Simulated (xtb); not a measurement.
# [AlN4H8]− ([Al(NH2)4]-) at GFN0-xTB

Aim: the vertical singlet–triplet gap of [AlN4H8]− ([Al(NH2)4]-) at GFN0-xTB, from 2 runs. 

The calculation is run with xtb 6.7.1.

5 further runs of the same task are left out: 5 set aside as unsound or not needed.

## Step 1: The system as given

[AlN4H8]−: 13 atoms, total charge -1, spin state singlet. As SMILES, `[NH2][Al-]([NH2])([NH2])[NH2]`. Geometry: a GFN2-xTB relaxation, a rough one for these elements and not checked as a minimum. This is one conformer, not always the lowest.

Bond lengths: Al1–N2 1.865 Å, Al1–N5 1.865 Å, Al1–N8 1.866 Å, Al1–N11 1.865 Å, N2–H3 1.013 Å, N2–H4 1.014 Å, N5–H6 1.014 Å, N5–H7 1.013 Å, N8–H9 1.013 Å, N8–H10 1.014 Å, N11–H12 1.014 Å, N11–H13 1.013 Å. Some angles: N2–Al1–N5 112.2°, N2–Al1–N8 112.2°, N2–Al1–N11 104.1°, N5–Al1–N8 104.0°, N5–Al1–N11 112.3°, N8–Al1–N11 112.3°, Al1–N2–H3 117.4°, Al1–N2–H4 119.8°, Al1–N5–H6 120.0°, Al1–N5–H7 117.4°.

## Step 2: Energy and gradient at GFN0-xTB

Input file .CHRG:

```
-1
```

Input file .UHF:

```
0
```

Input file input.xyz:

```xyz
13
[Al(NH2)4]-
Al    -0.000590    -0.000990    -0.000560
N     -0.257800     0.060830     1.845960
H     -0.025250    -0.770080     2.376870
H      0.097720     0.847960     2.377870
N      1.794910     0.183380    -0.469740
H      2.471990    -0.508160    -0.165720
H      2.005710     0.382140    -1.440620
N     -0.845140     1.412760    -0.877420
H     -0.397180     2.320380    -0.831560
H     -1.835380     1.575940    -0.730460
N     -0.694660    -1.658400    -0.500150
H     -0.727220    -1.917400    -1.480150
H     -1.587110    -1.928350    -0.104320
```

Run with:

```console
xtb input.xyz --gfn 0 --grad | tee input.out
```

Standard output:

```text
* xtb version 6.7.1
[...]
          :  # basis functions                  42          :
[...]
          :  # electrons                        32          :
[...]
 Zeroth order Hamiltonian       ...        0 min,  0.000 sec ( 11.588%)
[...]
         ::                     SUMMARY                     ::
         :::::::::::::::::::::::::::::::::::::::::::::::::::::
         :: total energy             -18.939160846869 Eh    ::
         :: gradient norm              0.009490284973 Eh/a0 ::
         :: HOMO-LUMO gap              6.451731384986 eV    ::
         ::.................................................::
         :: H0 energy                -17.673056905177 Eh    ::
         :: repulsion energy           0.189473547627 Eh    ::
         :: electrostat energy        -1.451814918938 Eh    ::
         :: -> Gsolv                   0.000000000000 Eh    ::
         ::    -> Gsasa                0.000000000000 Eh    ::
         ::    -> Gshift               0.000000000000 Eh    ::
         :: dispersion energy         -0.003762570380 Eh    ::
         :: short-range corr.          0.000000000000 Eh    ::
         :: add. restraining           0.000000000000 Eh    ::
         :: total charge              -1.000000000000 e     ::
         :::::::::::::::::::::::::::::::::::::::::::::::::::::
[...]
        16        2.0000           -0.4441525             -12.0860 (HOMO)
        17                         -0.2070557              -5.6343 (LUMO)
[...]
     #   Z          covCN         q      C6AA      α(0)
     1  13 Al       3.129     0.621   129.622    22.171
     2   7 N        2.501    -1.045    53.181    10.915
     3   1 H        0.861     0.324     0.646     1.259
     4   1 H        0.860     0.315     0.669     1.281
     5   7 N        2.501    -1.045    53.187    10.915
     6   1 H        0.860     0.315     0.669     1.282
     7   1 H        0.861     0.324     0.646     1.259
     8   7 N        2.501    -1.045    53.175    10.914
     9   1 H        0.861     0.324     0.646     1.259
    10   1 H        0.860     0.315     0.669     1.281
    11   7 N        2.501    -1.045    53.184    10.915
    12   1 H        0.860     0.315     0.669     1.281
    13   1 H        0.861     0.324     0.646     1.259
[...]
     #   Z sym  total        # sym  WBO       # sym  WBO       # sym  WBO
 ---------------------------------------------------------------------------
     1  13 Al   2.982 --     5 N    0.717    11 N    0.716     2 N    0.716
                             8 N    0.715
     2   7 N    2.691 --     4 H    0.957     3 H    0.956     1 Al   0.716
     3   1 H    0.971 --     2 N    0.956
     4   1 H    0.972 --     2 N    0.957
     5   7 N    2.691 --     6 H    0.957     7 H    0.956     1 Al   0.717
     6   1 H    0.972 --     5 N    0.957
     7   1 H    0.971 --     5 N    0.956
     8   7 N    2.690 --    10 H    0.957     9 H    0.955     1 Al   0.715
     9   1 H    0.971 --     8 N    0.955
    10   1 H    0.972 --     8 N    0.957
    11   7 N    2.691 --    12 H    0.957    13 H    0.955     1 Al   0.716
    12   1 H    0.972 --    11 N    0.957
[...]
          | TOTAL ENERGY              -18.939160846869 Eh   |
          | GRADIENT NORM               0.009490284973 Eh/α |
          | HOMO-LUMO GAP               6.451731384986 eV   |
           -------------------------------------------------
[...]
```

Standard error:

```text
normal termination of xtb
```

Run time: 0.042 s. Hardware: 1 thread of Intel Xeon Platinum 8259CL at 2.50GHz (Skylake/Cascade Lake), shared host.

## Step 3: The triplet at the same level

Input file coord:

```
$coord
     -0.001114938414     -0.001870828863     -0.001058246630  al
     -0.487171394929      0.114952040161      3.488358837014  n
     -0.047715584647     -1.455240294052      4.491633333839  h
      0.184664036898      1.602412164638      4.493523059964  h
      3.391888318352      0.346537976734     -0.887679949782  n
      4.671384082814     -0.960283227490     -0.313165413373  h
      3.790242585423      0.722139941264     -2.722377249658  h
     -1.597083136966      2.669729479826     -1.658083496269  n
     -0.750561422179      4.384882705059     -1.571420656194  h
     -3.468365534616      2.978094988843     -1.380369344994  h
     -1.312717149733     -3.133921805079     -0.945146521232  n
     -1.374246632350     -3.623360871357     -2.797078123365  h
     -2.999203229655     -3.644053372422     -0.197136229321  h
$end
```

Run with:

```console
xtb --json --gfn 0 --grad -c -1 -u 2 --parallel 1 -- coord > xtb.out 2> xtb.err
```

Standard output, cut to the lines that bear on the results:

```text
* xtb version 6.7.1
[...]
          :  # basis functions                  42          :
[...]
          :  # electrons                        32          :
[...]
 Zeroth order Hamiltonian       ...        0 min,  0.001 sec (  9.993%)
[...]
         ::                     SUMMARY                     ::
         :::::::::::::::::::::::::::::::::::::::::::::::::::::
         :: total energy             -18.702701119546 Eh    ::
         :: gradient norm              0.071013202917 Eh/a0 ::
         :: HOMO-LUMO gap              0.363570079625 eV    ::
         ::.................................................::
         :: H0 energy                -17.436597177851 Eh    ::
         :: repulsion energy           0.189473547622 Eh    ::
         :: electrostat energy        -1.451814918937 Eh    ::
         :: -> Gsolv                   0.000000000000 Eh    ::
         ::    -> Gsasa                0.000000000000 Eh    ::
         ::    -> Gshift               0.000000000000 Eh    ::
         :: dispersion energy         -0.003762570380 Eh    ::
         :: short-range corr.          0.000000000000 Eh    ::
         :: add. restraining           0.000000000000 Eh    ::
         :: total charge              -1.000000000000 e     ::
         :::::::::::::::::::::::::::::::::::::::::::::::::::::
[...]
        17        0.9988           -0.2070557              -5.6343 (HOMO)
        18        0.0006           -0.1936948              -5.2707 (LUMO)
[...]
          | TOTAL ENERGY              -18.702701119546 Eh   |
          | GRADIENT NORM               0.071013202917 Eh/α |
          | HOMO-LUMO GAP               0.363570079625 eV   |
           -------------------------------------------------
[...]
```

Standard error:

```text
normal termination of xtb
```

Wall time 0.067 s (1 thread of Intel Xeon Platinum 8259CL at 2.50GHz (Skylake/Cascade Lake), shared host).

## Step 4: Results

Level: GFN0-xTB.

| quantity | value |
| --- | --- |
| singlet: total energy | -18.93916 Eh |
| singlet: HOMO energy | -12.09 eV |
| singlet: LUMO energy | -5.63 eV |
| singlet: HOMO–LUMO gap | 6.45 eV |
| singlet: dispersion energy | -9.88 kJ/mol |
| singlet: largest force on an atom | 0.208 eV/Å |
| singlet: mean polarisability (D4 model) | 76.0 bohr³ |
| triplet: total energy | -18.70270 Eh |
| triplet: HOMO energy (partly filled) | -5.63 eV |
| triplet: LUMO energy | -5.27 eV |
| triplet: dispersion energy | -9.88 kJ/mol |
| triplet: largest force on an atom | 1.824 eV/Å |
| triplet: mean polarisability (D4 model) | 76.0 bohr³ |
| vertical energy of the triplet above the singlet | 6.434 eV |

**Reading.** The method runs without spin polarisation, so open shells lack the exchange term that lowers high spin: such gaps come out too high and can have the wrong sign. At this shape the triplet lies 6.43 eV (148 kcal/mol) above the singlet. For an anion a state so high probably lies above electron detachment.
